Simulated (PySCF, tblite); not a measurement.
# C₄H₁₄AlAs: geometry, infrared bands and NMR shifts

Aim: predict the infrared bands and NMR shifts of C₄H₁₄AlAs (`[H][As@OH30+]([H])(CCC)[AlH2-][CH3]`).

The runs use tblite 0.8.0 and PySCF 2.14.0, with density-fitted response routines of our own; the level of theory stands in each step. All values are computed, except where a source is named. Atoms are numbered from 0 throughout.

## (1) The starting structure

20 atoms, charge 0, multiplicity 1; geometry from: force field or distance geometry start.

Bonds of the start (Å): C0–C1 1.50, C1–C2 1.51, C2–As3 1.94, As3–Al4 2.45, Al4–C5 1.99, C0–H6 1.12, C0–H7 1.10, C0–H8 1.12, C1–H9 1.12, C1–H10 1.12, C2–H11 1.09, C2–H12 1.11, As3–H13 1.57, As3–H14 1.56, Al4–H15 1.58, Al4–H16 1.60, C5–H17 1.11, C5–H18 1.12, C5–H19 1.13.

## (2) Geometry optimisation with GFN2-xTB

What the job is given:

```
{"job": {"kind": "relax", "xc": "GFN2-xTB", "basis": "xTB"}, "charge": 0, "multiplicity": 1}
C     -2.394900     0.843000    -0.066500
C     -2.464100    -0.640100    -0.276600
C     -1.192100    -1.236300    -0.831500
As     0.373600    -0.933600     0.271100
Al     1.812600     0.851400    -0.588500
C      3.542800     0.668200     0.380200
H     -3.229400     1.314100    -0.648200
H     -1.451500     1.320500    -0.358300
H     -2.636000     1.015300     1.015900
H     -2.802900    -1.137100     0.672200
H     -3.278200    -0.825300    -1.022800
H     -1.053200    -0.888100    -1.858400
H     -1.345900    -2.336900    -0.884800
H      1.231000    -2.243100     0.261300
H      0.064100    -0.577000     1.757300
H      1.984300     0.679900    -2.149000
H      1.250300     2.306200    -0.222600
H      4.360000     1.178900    -0.166000
H      3.789900    -0.417800     0.464000
H      3.434400     1.068300     1.428600
```

Command:

```
$ OMP_NUM_THREADS=1 python probes_run.py task.json out
```

This one command runs all jobs of the session in turn.

**Question.** This job is followed by: GFN2-xTB harmonic vibrations, gas phase; GIAO PBE0/pcSseg-1 NMR shielding, non-relativistic, gas phase. Predict these results of the whole session: strongest single infrared mode (GFN2-xTB); zero-point energy (GFN2-xTB); 13C shifts against TMS (PBE0/pcSseg-1); 1H shifts against TMS (PBE0/pcSseg-1, means over atoms taken as alike); 75As shifts against AsH3 (PBE0/pcSseg-1); 27Al shifts against AlH4- (PBE0/pcSseg-1); surface potential, least and greatest.

**Answer**, as computed:

```
                                                              quantity                                                            value
                             strongest single infrared mode (GFN2-xTB)                                            1848 cm⁻¹, 834 km/mol
                                          zero-point energy (GFN2-xTB)                                                    95.8 kcal/mol
                                13C shifts against TMS (PBE0/pcSseg-1)                                       27.3, 25.9, 19.6, -9.8 ppm
1H shifts against TMS (PBE0/pcSseg-1, means over atoms taken as alike)  4.66, 4.61, 3.76, 3.51, 2.62, 1.97, 1.89, 1.35, 1.31, -0.12 ppm
                              75As shifts against AsH3 (PBE0/pcSseg-1)                                                          293 ppm
                             27Al shifts against AlH4- (PBE0/pcSseg-1)                                                        108.4 ppm
                                 surface potential, least and greatest                                               -1.04 V and 1.13 V
```

What this shows: Relaxing lowered the energy by 1.514 eV in 149 steps; the close pair that moved most is As3–Al4, from 2.449 to 2.627 Å. The lowest mode is imaginary (45i cm⁻¹), so the xTB geometry is not a minimum. The strongest single mode, at 1848 cm⁻¹, moves mainly H14. GFN2-xTB is a fitted tight-binding method: band positions and strengths are rough. Its intensities can rank the bands wrongly. At PBE0/pcSseg-1: The widest tensor belongs to As3: span 381 ppm, with a paramagnetic part of -1186 ppm. By nearest atom (PBE0/pcSseg-1), the HOMO sits on C5 40 %; H16 15 % and the LUMO on H14 26 %; As3 25 %. Spin-orbit coupling is left out, which matters for shieldings and couplings at and beside the heavy atoms.

Wall-clock with 20 atoms in the input: PBE0/pcSseg-1 NMR shielding in PySCF, 50 s, on one thread of Arm Neoverse V1. Time covers all that its run computed. The hosts were shared with other jobs.
